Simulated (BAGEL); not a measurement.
# CH3ClGe (SMILES [CH3][Ge][Cl]): B3LYP/cc-pVDZ (density fitting with qzvpp-jkfit)

What is the energy change on altering one bond length of CH3ClGe at B3LYP/cc-pVDZ (density fitting with qzvpp-jkfit)? 

The calculation is run with BAGEL 1.2.2.

### Step 1. Starting point

CH3ClGe has 6 atoms, charge 0, and is taken as a singlet. As SMILES, `[CH3][Ge][Cl]`. Geometry: relaxed at PBE0-D4/def2-TZVP.

Bond lengths: C1–Ge2 1.984 Å, Ge2–Cl3 2.199 Å, C1–H4 1.092 Å, C1–H5 1.094 Å, C1–H6 1.094 Å. Angles: C1–Ge2–Cl3 96.1°, Ge2–C1–H4 111.6°, Ge2–C1–H5 109.4°, Ge2–C1–H6 109.6°, H4–C1–H5 109.5°, H4–C1–H6 109.5°, H5–C1–H6 107.2°.

### Step 2. A single-point energy at B3LYP/cc-pVDZ (density fitting with qzvpp-jkfit)

Contents of input.json:

```json
{ "bagel": [

{
  "title": "molecule",
  "basis": "cc-pvdz.json",
  "df_basis": "qzvpp-jkfit",
  "angstrom": "true",
  "geometry": [
    { "atom": "C", "xyz": [   -0.360100,    0.453000,   -0.235800 ] },
    { "atom": "Ge", "xyz": [    1.405300,    0.063600,    0.581100 ] },
    { "atom": "Cl", "xyz": [    1.099300,   -2.105300,    0.776300 ] },
    { "atom": "H", "xyz": [   -0.475600,    1.516600,   -0.454300 ] },
    { "atom": "H", "xyz": [   -1.154600,    0.132300,    0.445100 ] },
    { "atom": "H", "xyz": [   -0.472200,   -0.124300,   -1.158500 ] }
  ]
},
{ "title": "ks", "xc_func": "b3lyp" },
{ "title": "print", "file": "orbitals.molden", "orbitals": "true" }

]}
```

The basis set cc-pVDZ is read from a file made from the Basis Set Exchange's data (not shown).

Started as:

```
$ BAGEL_NUM_THREADS=1 BAGEL input.json > input.out
```

Log:

```text
* using 1 threads per process

  ===============================================================
  ===============================================================

  *** Geometry ***

  { "atom" : "C", "xyz" : [     -0.680490,      0.856046,     -0.445597 ] },
  { "atom" : "Ge", "xyz" : [      2.655632,      0.120187,      1.098120 ] },
  { "atom" : "Cl", "xyz" : [      2.077376,     -3.978440,      1.466994 ] },
  { "atom" : "H", "xyz" : [     -0.898754,      2.865959,     -0.858503 ] },
  { "atom" : "H", "xyz" : [     -2.181878,      0.250011,      0.841117 ] },
  { "atom" : "H", "xyz" : [     -0.892329,     -0.234893,     -2.189248 ] },

  Number of auxiliary basis functions:      523

  Since a DF basis is specified, we compute 2- and 3-index integrals:
    o Being stored without compression. Storage requirement is 0.023 GB

  Number of basis functions:       74
  Number of electrons      :       58

    * METHOD: MOLECULE                             0.22

  *** Kohn-Sham DFT ***

    * Removing 10165 points whose weight is below 1.00e-10
    * Grid points: 79271

  === Nuclear Repulsion ===
   236.6079907662

       - DIIS with orbital gradients will be used.

  === KS iteration (b3lyp / cc-pvdz.json) ===
      0      -2557.49978749          0.09211281           0.34
      1      -2432.93749515          0.22821232           0.31
      2      -2554.10557009          0.07939026           0.27
      3      -2538.55920698          0.15018308           0.32
      4      -2558.73787572          0.10894989           0.32
      5      -2573.66978727          0.06505490           0.30
      6      -2565.16390353          0.09647561           0.30
      7      -2565.63091178          0.10000867           0.32
      8      -2561.33731971          0.10505571           0.33
      9      -2577.06392134          0.01027872           0.28
     10      -2577.06928730          0.01172376           0.33
     11      -2577.16723000          0.00398494           0.33
     12      -2577.17848107          0.00094430           0.30
     13      -2577.17884878          0.00031197           0.30
     14      -2577.17889198          0.00004983           0.32
     15      -2577.17889311          0.00001706           0.32
     16      -2577.17889323          0.00001118           0.28
     17      -2577.17889328          0.00000372           0.33
     18      -2577.17889330          0.00000066           0.32
     19      -2577.17889330          0.00000020           0.31
     20      -2577.17889330          0.00000006           0.30
     21      -2577.17889330          0.00000001           0.33
     22      -2577.17889330          0.00000000           0.33
    * SCF iteration converged.

    * Permanent dipole moment:
           (    0.216673,    -0.828376,     0.217479) a.u.

    * METHOD: KS                                   7.53

    * METHOD: PRINT                                0.01

  ===============================================================
```

It took 8.1 s on 1 thread of Arm Neoverse V2, shared host; peak memory 0.33 GiB.

### Step 3. The distorted shape

Contents of calc.json:

```json
{ "bagel": [

{
  "title": "molecule",
  "basis": "cc-pvdz.json",
  "df_basis": "qzvpp-jkfit",
  "angstrom": true,
  "geometry": [
    { "atom": "C", "xyz": [      -0.889735,       0.569823,      -0.480877 ] },
    { "atom": "Ge", "xyz": [       1.405300,       0.063600,       0.581100 ] },
    { "atom": "Cl", "xyz": [       1.099300,      -2.105300,       0.776300 ] },
    { "atom": "H", "xyz": [      -1.005235,       1.633423,      -0.699377 ] },
    { "atom": "H", "xyz": [      -1.684235,       0.249123,       0.200023 ] },
    { "atom": "H", "xyz": [      -1.001835,      -0.007477,      -1.403577 ] }
  ]
},

{
  "title": "ks",
  "xc_func": "b3lyp"
},

{
  "title": "print",
  "file": "orbitals.molden",
  "orbitals": true
}

]}
```

The basis set cc-pVDZ is read from a file made from the Basis Set Exchange's data (not shown).

Started as:

```
$ BAGEL_NUM_THREADS=1 BAGEL calc.json > calc.out
```

Log:

```text
* using 1 threads per process

  ===============================================================
  ===============================================================

  *** Geometry ***

  { "atom" : "C", "xyz" : [     -1.681355,      1.076809,     -0.908726 ] },
  { "atom" : "Ge", "xyz" : [      2.655632,      0.120187,      1.098120 ] },
  { "atom" : "Cl", "xyz" : [      2.077376,     -3.978440,      1.466994 ] },
  { "atom" : "H", "xyz" : [     -1.899619,      3.086722,     -1.321631 ] },
  { "atom" : "H", "xyz" : [     -3.182743,      0.470774,      0.377989 ] },
  { "atom" : "H", "xyz" : [     -1.893194,     -0.014129,     -2.652376 ] },

  Number of auxiliary basis functions:      523

  Since a DF basis is specified, we compute 2- and 3-index integrals:
    o Being stored without compression. Storage requirement is 0.023 GB

  Number of basis functions:       74
  Number of electrons      :       58

    * METHOD: MOLECULE                             0.24

  *** Kohn-Sham DFT ***

    * Removing 9389 points whose weight is below 1.00e-10
    * Grid points: 80047

  === Nuclear Repulsion ===
   218.1538201032

       - DIIS with orbital gradients will be used.

  === KS iteration (b3lyp / cc-pvdz.json) ===
      0      -2552.69581103          0.06308417           0.34
      1      -2411.67793593          0.19095084           0.33
      2      -2515.90274041          0.07162644           0.30
      3      -2413.23947095          0.20286651           0.30
      4      -2516.05540320          0.17758030           0.33
      5      -2534.45502880          0.13115197           0.33
      6      -2542.43684732          0.11957403           0.29
      7      -2547.77377146          0.18673790           0.33
      8      -2538.95574067          0.08770305           0.33
      9      -2561.76045967          0.08578002           0.30
     10      -2576.83968053          0.02097818           0.31
     11      -2576.85698560          0.02185520           0.33
     12      -2577.08213305          0.00989064           0.32
     13      -2577.09559671          0.00802391           0.28
     14      -2577.13908787          0.00202437           0.33
     15      -2577.14260320          0.00030879           0.33
     16      -2577.14264251          0.00007633           0.29
     17      -2577.14264561          0.00001535           0.33
     18      -2577.14264574          0.00000421           0.33
     19      -2577.14264575          0.00000122           0.31
     20      -2577.14264575          0.00000087           0.29
     21      -2577.14264575          0.00000010           0.33
     22      -2577.14264575          0.00000003           0.33
     23      -2577.14264575          0.00000001           0.30
    * SCF iteration converged.

    * Permanent dipole moment:
           (   -0.352856,    -0.622455,    -0.058353) a.u.

    * METHOD: KS                                   7.93

    * METHOD: PRINT                                0.01

  ===============================================================
```

Wall time 8.4 s (1 thread of Arm Neoverse V2, shared host); peak memory 0.33 GiB.

### Step 4. What came out

At B3LYP/cc-pVDZ (density fitting with qzvpp-jkfit):

| quantity | value |
| --- | --- |
| first shape: total energy | -2577.17889 Eh |
| first shape: dipole moment | 2.25 D |
| first shape: HOMO energy | -6.58 eV |
| first shape: LUMO energy | -2.82 eV |
| first shape: HOMO–LUMO gap | 3.76 eV |
| distorted shape: total energy | -2577.14265 Eh |
| distorted shape: dipole moment | 1.82 D |
| distorted shape: HOMO energy | -6.15 eV |
| distorted shape: LUMO energy | -3.24 eV |
| distorted shape: HOMO–LUMO gap | 2.90 eV |
| energy change with the C1–Ge2 bond stretched from 1.984 to 2.579 Å | 0.986 eV |

What this shows: With the C1–Ge2 bond stretched from 1.984 to 2.579 Å the energy rises by 0.99 eV (22.7 kcal/mol). The first shape isn't relaxed at this level, so the change isn't measured from a minimum.
